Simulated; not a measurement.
# TlBTe2: one candidate of a structure search

Where does this trial cell of TlBTe2 go when cell and atoms are let free?

Method: DFT PBE, scalar-relativistic, plane waves, PAW.

## 1. The structure to begin with

It takes space group P4/mmm (No. 123, tetragonal). Conventional cell: a = 4.819 Å, b = 4.819 Å, c = 4.726 Å, α = 90.00°, β = 90.00°, γ = 90.00°. Around Tl (site symmetry 4/mmm) lie 8 Te at 3.37 Å and 4 B at 3.41 Å. B (site symmetry 4/mmm) has 8 Te at 3.37 Å and 4 Tl at 3.41 Å as nearest neighbours. Around Te (site symmetry mmm) lie 4 Tl at 3.37 Å and 4 B at 3.37 Å and 4 Te at 3.41 Å.

Structure file:

```cif
data_structure
_symmetry_space_group_name_H-M 'P4/mmm'
_symmetry_Int_Tables_number 123
_cell_length_a 4.8186
_cell_length_b 4.8186
_cell_length_c 4.7264
_cell_angle_alpha 90.000
_cell_angle_beta 90.000
_cell_angle_gamma 90.000
_cell_volume 109.74
loop_
_atom_site_label
_atom_site_type_symbol
_atom_site_symmetry_multiplicity
_atom_site_Wyckoff_symbol
_atom_site_fract_x
_atom_site_fract_y
_atom_site_fract_z
_atom_site_occupancy
Tl1 Tl 1 a 0.00000 0.00000 0.00000 1
B1 B 1 c 0.50000 0.50000 0.00000 1
Te1 Te 2 e 0.00000 0.50000 0.50000 1
```

A structure generator made this guess: species swapped into a database cell of CrCoPt2 (P4/mmm, No. 123), with Tl on the Cr sites, B on the Co sites and Te on the Pt sites. Lengths come from tabulated atomic sizes and are only a guess.

## 2. Probe: one point on a coarse mesh

File input.yaml:

```yaml
crystal:
  lattice:
    - [4.81855231, 0.0, 0.0]
    - [0.0, 4.81855231, 0.0]
    - [0.0, 0.0, 4.72644598]
  atoms:
    - { symbol: Tl, position: [0.0, 0.0, 0.0] }
    - { symbol: B, position: [0.5, 0.5, 0.0] }
    - { symbol: Te, position: [0.0, 0.5, 0.5] }
    - { symbol: Te, position: [0.5, 0.0, 0.5] }
basis:
  ecutwfc: 420
kpoints:
  mp_grid: { grid: [4, 4, 4] }
hamiltonian:
  xc: pbe
scf:
  occupations: { method: gaussian, width: 0.1 }
  lower_state_search: "off"
output:
  forces: true
  stress: true
  eigenvalues: true
```

On the command line:

```console
> dft run input.yaml --threads 1 --pin off --max-ram 2048MiB --backend cpu --events-out ev --progress --plain --runs-dir out
```

Standard output, shortened:

```text
[...]
SCF converged after 7 iterations
Free energy (F): -25555.720435 eV
[...]
E sigma→0 (E₀):  -25555.715014 eV
Entropy (-TS):   -0.010843 eV (-2.711 meV/atom)
Fermi energy:    8.575800 eV
[...]
--- Forces (eV/Å), atoms counted from 1 ---
  atom   1  Tl     0.00000000     0.00000000     0.00000000
  atom   2  B      0.00000000     0.00000000     0.00000000
  atom   3  Te     0.00000000    -0.00000000     0.00000000
  atom   4  Te     0.00000000     0.00000000     0.00000000
[...]
--- Stress (GPa, compression-positive) ---
       -1.839719       0.000000       0.000000
        0.000000      -1.839719       0.000000
        0.000000       0.000000      -0.545617
  P = ⅓ Tr σ = -1.4084 GPa (-14.084 kbar)
--- Band table (eV; the first three rows and the last of 18) ---
[...]
```

Wall time 4.2 s (1 thread of Arm Neoverse V1, shared host); peak memory 0.37 GiB.

Read-out: pressure -1.4 GPa, largest force 0.00 eV/Å, gap on this mesh none (metal). The relaxation goes to the converged mesh at once.

## 3. Full relaxation

input.yaml, as its differences from that of step 2:

```diff
@@ -13,3 +13,3 @@
 kpoints:
-  mp_grid: { grid: [4, 4, 4] }
+  mp_grid: { grid: [10, 10, 10] }
 hamiltonian:
@@ -18,3 +18,2 @@
   occupations: { method: gaussian, width: 0.1 }
-  lower_state_search: "off"
 output:
@@ -23 +22,10 @@
   eigenvalues: true
+  write_density: true
+  write_potential: true
+  elf: true
+  volumetric_format: npy
+relax:
+  adjacent_minimum: "off"
+  f_tol: 0.01
+  max_steps: 80
+  cell: { stress_tol: 0.05 }
```

On the command line:

```console
> dft run input.yaml --threads 1 --pin off --max-ram 2048MiB --backend cpu --events-out ev --progress --plain --runs-dir out
```

Standard output:

```text
Warning: RAYON_NUM_THREADS=1 ignored (pool sized by the plan → 1); use --threads N
Engine: dft, aarch64-unknown-linux-gnu
Pseudopotentials: kind: paw
Pseudopotential: Tl, paw, valence charge 13, recommended cutoff 420 eV (normal), Tl.paw
Pseudopotential: B, paw, valence charge 3, recommended cutoff 420 eV (normal), B.paw
Pseudopotential: Te, paw, valence charge 16, recommended cutoff 420 eV (normal), Te.paw
Functional definition: PBE
  parameter kappa = 0.804
  parameter beta = 0.06672455060314922
  exchange = pbe_x(kappa = kappa, mu = beta*pi^2/3)
  correlation = pbe_c(beta = beta)
Crystal: 4 atoms, lattice volume = 109.741 Å³
Basis set: ecut = 420 eV, 2107 PW (Γ), exchange–correlation on 72×72×64 points (8 copies of the dense FFT grid, shifted against one another)
Bands: 29, of which v1, the nominal top of the filled ones, is band 24 counted from 1 (23 counted from 0)
Symmetry: 16 space group operations
Space group: P4/mmm (ITA 123), of the structure as read, at distance tolerance 4.8e-5 Å
k-points: 126 of 1000
Non-local potential: Tl, projectors of the file, l = 0: 2, l = 1: 2, l = 2: 2, l = 3: 1
Non-local potential: B, projectors of the file, l = 0: 2, l = 1: 2, l = 2: 1
Non-local potential: Te, projectors of the file, l = 0: 2, l = 1: 2, l = 2: 2, l = 3: 2
PAW form: soft (Blöchl's): semilocal exchange-correlation on the pseudo side does not see the compensation charge
PAW one-centre angular grid: Tl, 590 points (default); XC on 64 Gauss nodes
PAW one-centre angular grid: B, 110 points (default); XC on 64 Gauss nodes
PAW one-centre angular grid: Te, 590 points (default); XC on 64 Gauss nodes
Initial density: superposition of atomic densities (neutral atoms: chi_scale 0, normalization atom), corrected by the library's trained network
Initial wavefunctions: pseudopotential atomic-orbital guess
Functional: x = pbe(κ = 0.804, μ = 0.2195149727645171), c = pbe(β = 0.06672455060314922)
SCF iter   1: F=—  HF=-25555.743513 eV  |F-HF|=—  |Δ(HF+E_count)|=         —  Δρ=1.53e-3  dr2=3.90e-3  ethr=1.77e-3  ⟨swp⟩=7.1  Hψ=15987  notcnv=0
preconditioner: auto → Kerker (q_TF=auto, 2.377 Å⁻¹)  [metal: Δε(μ)=0.020 eV  Ē_g=8.801 eV  σ=0.100 eV  W_gap=0.11  n_scr=26 (ndim 8)  ℏωp=18.8 eV  f_vac=0.000  D(μ)=2.04/eV (n_scr^D=6)]
SCF iter   2: F=—  HF=-25555.740422 eV  |F-HF|=—  |Δ(HF+E_count)|=   3.09e-3  Δρ=8.30e-4  dr2=8.07e-4  ethr=8.13e-6  ⟨swp⟩=3.0  Hψ=8453  notcnv=0
SCF iter   3: F=—  HF=-25555.740527 eV  |F-HF|=—  |Δ(HF+E_count)|=   1.05e-4  Δρ=3.50e-4  dr2=1.69e-4  ethr=1.68e-6  ⟨swp⟩=2.0  Hψ=6636  notcnv=0
SCF iter   4: F=—  HF=-25555.740543 eV  |F-HF|=—  |Δ(HF+E_count)|=   1.60e-5  Δρ=9.82e-5  dr2=2.03e-5  ethr=3.52e-7  ⟨swp⟩=2.5  Hψ=4933  notcnv=0
SCF iter   5: F=—  HF=-25555.740535 eV  |F-HF|=—  |Δ(HF+E_count)|=   8.02e-6  Δρ=3.36e-5  dr2=2.87e-6  ethr=4.23e-8  ⟨swp⟩=2.1  Hψ=4570  notcnv=0
SCF iter   6: F=—  HF=-25555.740535 eV  |F-HF|=—  |Δ(HF+E_count)|=   1.16e-7  Δρ=8.49e-6  dr2=1.75e-7  ethr=5.97e-9  ⟨swp⟩=2.0  Hψ=5117  notcnv=0
SCF iter   7: F=-25555.740535 eV  HF=-25555.740535 eV  |F-HF|=6.30e-9  |Δ(HF+E_count)|=   9.49e-9  Δρ=3.17e-6  dr2=1.81e-8  ethr=2.08e-10  ⟨swp⟩=10.1  Hψ=24143  notcnv=0
SCF 1 converged in 7 iterations: F = -25555.740535 eV  dr2 = 1.81e-8
relax step   1: F+E_penalty+E_count = -25555.74053524 eV  Δ(F+E_penalty+E_count) = +0.000e0 eV  max|allowed force component| = 1.469e-29 eV/Å  Δτ_max = 0.0000 Å  P = -1.071 GPa  Ω = 109.741 Å³  (7 SCF iters, dr2 threshold 1.00e-7 eV, accepted)
Crystal: 4 atoms, lattice volume = 105.813 Å³
Basis set: ecut = 420 eV, 2103 PW (Γ), exchange–correlation on 72×72×64 points (8 copies of the dense FFT grid, shifted against one another)
Initial density: handed on by an earlier stage of this run
Initial wavefunctions: those handed on with the density
iter 1 solved again at ethr=5.92e-5 eV; its pass at ethr=3.10e-3 eV (dr2=2.84e-2 eV) is discarded
SCF iter   1: F=—  HF=-25555.776789 eV  |F-HF|=—  |Δ(HF+E_count)|=         —  Δρ=2.67e-3  dr2=2.85e-2  ethr=5.92e-5  ⟨swp⟩=1.1  Hψ=19003  notcnv=0
preconditioner: auto → Kerker (q_TF=auto, 2.392 Å⁻¹)  [metal: Δε(μ)=0.042 eV  Ē_g=8.917 eV  σ=0.100 eV  W_gap=0.23  n_scr=26 (ndim 8)  ℏωp=19.1 eV  f_vac=0.000  D(μ)=1.87/eV (n_scr^D=6)]
SCF iter   2: F=—  HF=-25555.772517 eV  |F-HF|=—  |Δ(HF+E_count)|=   4.27e-3  Δρ=7.99e-4  dr2=2.88e-3  ethr=5.92e-5  ⟨swp⟩=1.3  Hψ=3709  notcnv=0
SCF iter   3: F=—  HF=-25555.772051 eV  |F-HF|=—  |Δ(HF+E_count)|=   4.66e-4  Δρ=3.76e-4  dr2=4.54e-4  ethr=6.00e-6  ⟨swp⟩=1.5  Hψ=3759  notcnv=0
SCF iter   4: F=—  HF=-25555.771949 eV  |F-HF|=—  |Δ(HF+E_count)|=   1.02e-4  Δρ=9.91e-5  dr2=2.37e-5  ethr=9.46e-7  ⟨swp⟩=2.0  Hψ=4533  notcnv=0
SCF iter   5: F=—  HF=-25555.771940 eV  |F-HF|=—  |Δ(HF+E_count)|=   9.43e-6  Δρ=3.42e-5  dr2=1.73e-6  ethr=4.95e-8  ⟨swp⟩=2.0  Hψ=5411  notcnv=0
SCF iter   6: F=-25555.771941 eV  HF=-25555.771941 eV  |F-HF|=6.82e-8  |Δ(HF+E_count)|=   7.09e-7  Δρ=8.98e-6  dr2=9.14e-8  ethr=8.33e-10  ⟨swp⟩=11.2  Hψ=28257  notcnv=0
SCF 2 converged in 6 iterations: F = -25555.771941 eV  dr2 = 9.14e-8
relax step   2: F+E_penalty+E_count = -25555.77194064 eV  Δ(F+E_penalty+E_count) = -3.141e-2 eV  max|allowed force component| = 4.418e-29 eV/Å  Δτ_max = 0.0000 Å  P = +0.209 GPa  Ω = 105.813 Å³  energy of the carried Pulay correction = +9.237e-4 eV  (6 SCF iters, dr2 threshold 4.00e-7 eV, accepted)
Crystal: 4 atoms, lattice volume = 104.582 Å³
Basis set: ecut = 420 eV, 2049 PW (Γ), exchange–correlation on 72×72×64 points (8 copies of the dense FFT grid, shifted against one another)
iter 1 solved again at ethr=1.48e-5 eV; its pass at ethr=3.10e-3 eV (dr2=7.09e-3 eV) is discarded
SCF iter   1: F=—  HF=-25555.793154 eV  |F-HF|=—  |Δ(HF+E_count)|=         —  Δρ=1.41e-3  dr2=6.84e-3  ethr=1.48e-5  ⟨swp⟩=2.0  Hψ=21008  notcnv=0
preconditioner: auto → Kerker (q_TF=auto, 2.396 Å⁻¹)  [metal: Δε(μ)=0.007 eV  Ē_g=8.965 eV  σ=0.100 eV  W_gap=0.04  n_scr=26 (ndim 8)  ℏωp=19.2 eV  f_vac=0.000  D(μ)=2.06/eV (n_scr^D=14)]
SCF iter   2: F=—  HF=-25555.792204 eV  |F-HF|=—  |Δ(HF+E_count)|=   9.50e-4  Δρ=7.14e-4  dr2=1.52e-3  ethr=1.42e-5  ⟨swp⟩=1.2  Hψ=3693  notcnv=0
SCF iter   3: F=—  HF=-25555.791922 eV  |F-HF|=—  |Δ(HF+E_count)|=   2.82e-4  Δρ=2.85e-4  dr2=2.42e-4  ethr=3.16e-6  ⟨swp⟩=1.6  Hψ=3940  notcnv=0
SCF iter   4: F=—  HF=-25555.791873 eV  |F-HF|=—  |Δ(HF+E_count)|=   4.94e-5  Δρ=8.32e-5  dr2=9.52e-6  ethr=5.05e-7  ⟨swp⟩=2.0  Hψ=5319  notcnv=0
SCF iter   5: F=—  HF=-25555.791874 eV  |F-HF|=—  |Δ(HF+E_count)|=   1.65e-6  Δρ=2.26e-5  dr2=1.05e-6  ethr=1.98e-8  ⟨swp⟩=2.1  Hψ=5323  notcnv=0
SCF iter   6: F=-25555.791875 eV  HF=-25555.791875 eV  |F-HF|=1.95e-8  |Δ(HF+E_count)|=   2.56e-7  Δρ=6.26e-6  dr2=5.55e-8  ethr=8.33e-10  ⟨swp⟩=10.9  Hψ=27179  notcnv=0
SCF 3 converged in 6 iterations: F = -25555.791875 eV  dr2 = 5.55e-8
relax step   3: F+E_penalty+E_count = -25555.79187469 eV  Δ(F+E_penalty+E_count) = -1.993e-2 eV  max|allowed force component| = 1.666e-29 eV/Å  Δτ_max = 0.0000 Å  P = +0.779 GPa  Ω = 104.582 Å³  energy of the carried Pulay correction = +1.260e-3 eV  (6 SCF iters, dr2 threshold 4.00e-7 eV, accepted)
[... from here on, the SCF cycles and remarks between the steps are left out ...]
relax step   4: F+E_penalty+E_count = -25555.82473121 eV  Δ(F+E_penalty+E_count) = -3.286e-2 eV  max|allowed force component| = 2.367e-30 eV/Å  Δτ_max = 0.0000 Å  P = +0.764 GPa  Ω = 105.255 Å³  energy of the carried Pulay correction = +1.187e-3 eV  (6 SCF iters, dr2 threshold 4.00e-7 eV, accepted)
relax step   5: F+E_penalty+E_count = -25555.85272082 eV  Δ(F+E_penalty+E_count) = -2.799e-2 eV  max|allowed force component| = 1.731e-29 eV/Å  Δτ_max = 0.0000 Å  P = +0.162 GPa  Ω = 107.060 Å³  energy of the carried Pulay correction = +8.525e-4 eV  (6 SCF iters, dr2 threshold 4.00e-7 eV, accepted)
relax step   6: F+E_penalty+E_count = -25555.84931647 eV  Δ(F+E_penalty+E_count) = +3.404e-3 eV  max|allowed force component| = 1.647e-29 eV/Å  Δτ_max = 0.0000 Å  P = +0.222 GPa  Ω = 107.094 Å³  energy of the carried Pulay correction = +9.348e-4 eV  (6 SCF iters, dr2 threshold 4.00e-7 eV, rejected (line search))
relax step   7: F+E_penalty+E_count = -25555.85658868 eV  Δ(F+E_penalty+E_count) = -3.868e-3 eV  max|allowed force component| = 1.933e-29 eV/Å  Δτ_max = 0.0000 Å  P = +0.029 GPa  Ω = 107.488 Å³  energy of the carried Pulay correction = +7.909e-4 eV  (9 SCF iters, accepted)
relax step   8: F+E_penalty+E_count = -25555.85663227 eV  Δ(F+E_penalty+E_count) = -4.359e-5 eV  max|allowed force component| = 7.790e-30 eV/Å  Δτ_max = 0.0000 Å  P = -0.005 GPa  Ω = 107.589 Å³  energy of the carried Pulay correction = +7.722e-4 eV  (5 SCF iters, dr2 threshold 1.55e-8 eV, accepted)
relax step   9: F+E_penalty+E_count = -25555.86113340 eV  Δ(F+E_penalty+E_count) = -4.501e-3 eV  max|allowed force component| = 2.514e-30 eV/Å  Δτ_max = 0.0000 Å  P = +0.077 GPa  Ω = 107.589 Å³  stress off target by 2.67e-1 GPa  SCF on the basis re-selected at this cell (its energy is not comparable with the rows above)  (7 SCF iters)
relax step  10: F+E_penalty+E_count = -25555.86220997 eV  Δ(F+E_penalty+E_count) = -1.077e-3 eV  max|allowed force component| = 2.317e-30 eV/Å  Δτ_max = 0.0000 Å  P = +0.118 GPa  Ω = 107.612 Å³  energy of the carried Pulay correction = +7.142e-6 eV  (6 SCF iters, dr2 threshold 1.79e-7 eV, accepted)
relax step  11: F+E_penalty+E_count = -25555.86219791 eV  Δ(F+E_penalty+E_count) = +1.206e-5 eV  max|allowed force component| = 2.465e-30 eV/Å  Δτ_max = 0.0000 Å  P = -0.070 GPa  Ω = 108.183 Å³  energy of the carried Pulay correction = -1.237e-4 eV  (5 SCF iters, dr2 threshold 5.21e-8 eV, accepted)
relax step  12: F+E_penalty+E_count = -25555.86228653 eV  Δ(F+E_penalty+E_count) = -8.862e-5 eV  max|allowed force component| = 7.297e-30 eV/Å  Δτ_max = 0.0000 Å  P = -0.004 GPa  Ω = 107.991 Å³  energy of the carried Pulay correction = -7.914e-5 eV  (5 SCF iters, dr2 threshold 1.23e-8 eV, accepted)
iter 1 solved again at ethr=1.24e-7 eV; its pass at ethr=3.10e-3 eV (dr2=5.97e-5 eV) is discarded
SCF iter   1: F=—  HF=-25555.862283 eV  |F-HF|=—  |Δ(HF+E_count)|=         —  Δρ=1.12e-4  dr2=3.14e-7  ethr=1.24e-7  ⟨swp⟩=3.4  Hψ=26049  notcnv=0
preconditioner: auto → Kerker (q_TF=auto, 2.383 Å⁻¹)  [metal: Δε(μ)=0.008 eV  Ē_g=8.964 eV  σ=0.100 eV  W_gap=0.04  n_scr=28 (ndim 8)  ℏωp=18.9 eV  f_vac=0.000  D(μ)=2.15/eV (n_scr^D=14)]
SCF iter   2: F=—  HF=-25555.862338 eV  |F-HF|=—  |Δ(HF+E_count)|=   5.44e-5  Δρ=5.70e-5  dr2=8.34e-8  ethr=6.54e-10  ⟨swp⟩=2.1  Hψ=6472  notcnv=0
SCF iter   3: F=—  HF=-25555.862373 eV  |F-HF|=—  |Δ(HF+E_count)|=   3.56e-5  Δρ=1.31e-6  dr2=2.11e-9  ethr=1.74e-10  ⟨swp⟩=2.0  Hψ=4966  notcnv=0
SCF iter   4: F=—  HF=-25555.862373 eV  |F-HF|=—  |Δ(HF+E_count)|=   6.45e-9  Δρ=5.43e-7  dr2=6.51e-10  ethr=4.39e-12  ⟨swp⟩=2.6  Hψ=6230  notcnv=0
SCF iter   5: F=—  HF=-25555.862373 eV  |F-HF|=—  |Δ(HF+E_count)|=  2.00e-10  Δρ=2.08e-7  dr2=1.21e-10  ethr=1.36e-12  ⟨swp⟩=2.0  Hψ=5173  notcnv=0
SCF iter   6: F=-25555.862373 eV  HF=-25555.862373 eV  |F-HF|=1.46e-11  |Δ(HF+E_count)|=  2.18e-11  Δρ=9.82e-8  dr2=9.95e-12  ethr=1.00e-12  ⟨swp⟩=6.9  Hψ=18342  notcnv=0
SCF 13 converged in 6 iterations: F = -25555.862373 eV  dr2 = 9.95e-12
relax step  13: F+E_penalty+E_count = -25555.86237314 eV  Δ(F+E_penalty+E_count) = -8.661e-5 eV  max|allowed force component| = 2.416e-30 eV/Å  Δτ_max = 0.0000 Å  P = -0.004 GPa  Ω = 107.991 Å³  stress off target by 4.42e-3 GPa  SCF on the basis re-selected at this cell (its energy is not comparable with the rows above)  (6 SCF iters)
basis re-selected at this cell: Δ(F+E_penalty+E_count) = -8.661e-5 eV, ΔP = -0.000 GPa vs the last step (what re-selecting the basis moved, of the pressure what is left beyond the Pulay correction that the steps carried, after the strain that the cell walked since its last selection, with what the two solves' SCF thresholds leave and, on support functions, any second-order correction that the steps lacked; it is no measure of the basis error at this ecutwfc). This SCF's stress stands 4.42e-3 GPa from its target on what of the cell is left free (relax.cell.stress_tol is 5.00e-2 GPa) and its largest allowed force component is 2.42e-30 eV/Å (relax.f_tol is 1.00e-2 eV/Å): within both
SCF converged after 6 iterations
Free energy (F): -25555.862373 eV
Harris-Foulkes:  -25555.862373 eV  (|F-HF|=1.46e-11)
Internal energy: -25555.851625 eV  (E = F + TS)
E sigma→0 (E₀):  -25555.856999 eV
Entropy (-TS):   -0.010749 eV (-2.687 meV/atom)
Fermi energy:    8.913964 eV
--- Per-component energies (eV) ---
  E_band       = -521.273022
  E_kinetic    = 724.853786
  E_local      = -3633.827486  (includes V_loc(G=0)·N_el)
  E_nonlocal   = -286.772044
  E_hartree    = 2044.204581
  E_xc         = -506.238104
  E_vxc        = -381.448640  (∫ρ·V_xc dr)
  E_paw        = -19565.493771  (= ΣΔE_a)
  E_vpaw       = -1032.487465  (= ΣTr[D̂ρ^β])
  E_aug_tail   = -0.000321  (compensation charges beyond the density's cutoff)
  E_ewald      = -4332.578264
  E_smearing   = -0.010749  (= −TS)
  E_closure    = -0.000000  (closes the sum)
  Σ components = -25555.862373   (vs F -25555.862373, Δ=0.00e0)
--- Forces (eV/Å), atoms counted from 1 ---
  atom   1  Tl     0.00000000     0.00000000     0.00000000
  atom   2  B     -0.00000000     0.00000000     0.00000000
  atom   3  Te     0.00000000     0.00000000     0.00000000
  atom   4  Te    -0.00000000    -0.00000000     0.00000000
  max |Σ_I F_I| component: 2.96e-30 eV/Å
--- Stress (GPa, compression-positive) ---
       -0.004420       0.000000       0.000000
        0.000000      -0.004420       0.000000
        0.000000       0.000000      -0.003621
  P = ⅓ Tr σ = -0.0042 GPa (-0.042 kbar)
--- Band table (eV; the first three rows and the last of 126) ---
  k-point 0: bands = ["-28.4406", "-28.4065", "-28.3649", "-28.3250", "-28.2977", "-28.2977", "-28.2785", "-28.2785", "-28.2776", "-28.2358", "-4.3681", "-2.2512", "-2.2510", "-2.2060", "-2.2060", "-2.1600", "0.0300", "2.0278", "4.2459", "4.7223", "4.7223", "5.8250", "8.8007", "9.1679", "9.1679", "10.7495", "10.8825", "10.8825", "12.5923"]
  k-point 1: bands = ["-28.4406", "-28.4065", "-28.3649", "-28.3250", "-28.2977", "-28.2977", "-28.2785", "-28.2785", "-28.2776", "-28.2358", "-4.3531", "-2.2525", "-2.2483", "-2.2075", "-2.2075", "-2.1600", "0.0264", "1.8025", "4.5680", "4.7464", "4.7464", "5.8528", "8.7729", "9.0998", "9.0998", "10.5663", "10.8870", "10.8870", "12.6704"]
  k-point 2: bands = ["-28.4406", "-28.4065", "-28.3649", "-28.3250", "-28.2977", "-28.2977", "-28.2785", "-28.2785", "-28.2776", "-28.2357", "-4.3127", "-2.2562", "-2.2414", "-2.2115", "-2.2115", "-2.1600", "0.0168", "1.3659", "4.8119", "4.8119", "5.2464", "5.9803", "8.7029", "8.9211", "8.9211", "10.1849", "10.9101", "10.9101", "12.4552"]
  k-point 125: bands = ["-28.3916", "-28.3916", "-28.3842", "-28.3842", "-28.3002", "-28.2991", "-28.2773", "-28.2765", "-28.2481", "-28.2481", "-2.6454", "-2.6454", "-2.2718", "-2.2130", "-2.1112", "-1.6563", "-1.6563", "2.8817", "3.1372", "3.6217", "3.6321", "5.1733", "5.1733", "10.2303", "10.2303", "10.4178", "12.5005", "12.6527", "13.7802"]
--- Relaxed structure (11 steps of the walk, 10 accepted, 2 SCFs on fresh bases) ---
  F+E_penalty+E_count = -25555.86237314 eV   max|allowed force component| = 2.416e-30 eV/Å   (the final SCF, on the basis selected at the relaxed cell)
  cell:  # Å, volume = 107.9913 Å³
    - [4.425768597834474, -5.815080084784256e-34, 0.0]
    - [-3.682884053696696e-33, 4.425768597834474, 0.0]
    - [0.0, 0.0, 5.5132974188873956]
  atoms:
    - { symbol: Tl, position: [2.5823758256687694e-34, 5.888995657463355e-36, 0.0] }
    - { symbol: B, position: [0.5, 0.5, 0.0] }
    - { symbol: Te, position: [-2.5667629125752457e-34, 0.5, 0.5] }
    - { symbol: Te, position: [0.5, 2.321932919127432e-35, 0.5] }
```

Wall time 6.2 min (1 thread of Arm Neoverse V1, shared host); peak memory 0.63 GiB.

Step by step:

| step | E - E(step 1) (eV/cell) | largest force component (eV/Å) | pressure (GPa) | volume (Å³) |
| --- | --- | --- | --- | --- |
| 1 | 0.0000 | 0.0000 | -1.07 | 109.74 |
| 2 | -0.0314 | 0.0000 | 0.21 | 105.81 |
| 3 | -0.0513 | 0.0000 | 0.78 | 104.58 |
| 4 | -0.0842 | 0.0000 | 0.76 | 105.26 |
| 5 | -0.1122 | 0.0000 | 0.16 | 107.06 |
| 6 | -0.1088 | 0.0000 | 0.22 | 107.09 |
| 7 | -0.1161 | 0.0000 | 0.03 | 107.49 |
| 8 | -0.1161 | 0.0000 | 0.00 | 107.59 |
| 9 | -0.1206 | 0.0000 | 0.08 | 107.59 |
| 10 | -0.1217 | 0.0000 | 0.12 | 107.61 |
| 11 | -0.1217 | 0.0000 | -0.07 | 108.18 |
| 12 | -0.1218 | 0.0000 | 0.00 | 107.99 |
| 13 | -0.1218 | 0.0000 | 0.00 | 107.99 |

Step 1 is the start. Steps 9, 13 each repeat the geometry before them on a plane-wave basis chosen anew, so the energy can jump there without any move. Step 6 was tried and not accepted.

|  | before | after | change |
| --- | --- | --- | --- |
| a (Å) | 4.819 | 4.426 | -8.2 % |
| b (Å) | 4.819 | 4.426 | -8.2 % |
| c (Å) | 4.726 | 5.513 | +16.6 % |
| volume (Å³/atom) | 27.44 | 27.00 | -1.6 % |
| shortest distance (Å) | 3.375 | 3.129 | -7.3 % |
| space group (0.01 Å) | P4/mmm | P4/mmm | same |

Forces and stress were held to the start's 16 operations: a distortion of lower symmetry was not tested.

Density in a lattice plane of the grid's cell (edges 4.43 and 5.51 Å, at 0.000 of the third edge), which holds Tl and Te.

Ten even steps from ' ' (0.04 e/Å³) to '@' (16.92 e/Å³):
```
----::..                          ..::--
::....                              ....
                                        
                                        
                                        
                                        
                                        
                ..::::::..              
              ..--**##**--..            
              ..==%%@@%%==..            
              ..--**##**--..            
                ..::::::..              
                                        
                                        
                                        
                                        
                                        
::....                              ....
----::..                          ..::--
++==::..                          ..::==
```
Columns run along the first of these edges and rows up along the second, over one cell in 20 and 20 even steps from the bottom left corner. Atoms in the plane (fractional): Tl at (0.00, 0.00), Te at (0.50, 0.50).

ELF in the same plane.

Values, 12 rows by 10 columns:
```
0.10 0.27 0.39 0.25 0.09 0.06 0.09 0.25 0.39 0.27
0.41 0.39 0.27 0.14 0.17 0.24 0.17 0.14 0.27 0.39
0.23 0.18 0.12 0.28 0.62 0.70 0.62 0.28 0.12 0.18
0.06 0.08 0.28 0.59 0.58 0.55 0.58 0.59 0.28 0.08
0.06 0.13 0.46 0.52 0.29 0.11 0.29 0.52 0.46 0.13
0.03 0.15 0.49 0.50 0.12 0.26 0.12 0.50 0.49 0.15
0.06 0.13 0.46 0.52 0.29 0.11 0.29 0.52 0.46 0.13
0.06 0.08 0.28 0.59 0.58 0.55 0.58 0.59 0.28 0.08
0.23 0.18 0.12 0.28 0.62 0.70 0.62 0.28 0.12 0.18
0.41 0.39 0.27 0.14 0.17 0.24 0.17 0.14 0.27 0.39
0.10 0.27 0.39 0.25 0.09 0.06 0.09 0.25 0.39 0.27
0.16 0.08 0.41 0.30 0.10 0.05 0.10 0.30 0.41 0.08
```
Columns run along the first of these edges and rows up along the second, over one cell in 10 and 12 even steps from the bottom left corner. Atoms in the plane (fractional): Tl at (0.00, 0.00), Te at (0.50, 0.50).

Both are smooth fields of the valence electrons: close to the nuclei they are not physical.

Outside the cores ELF peaks at 0.90 in the shell around B, 0.8 Å from B; 0.70 beside Te, off the lines to its neighbours, 1.4 Å from Te.

(Part 1 of 2 ends here.)
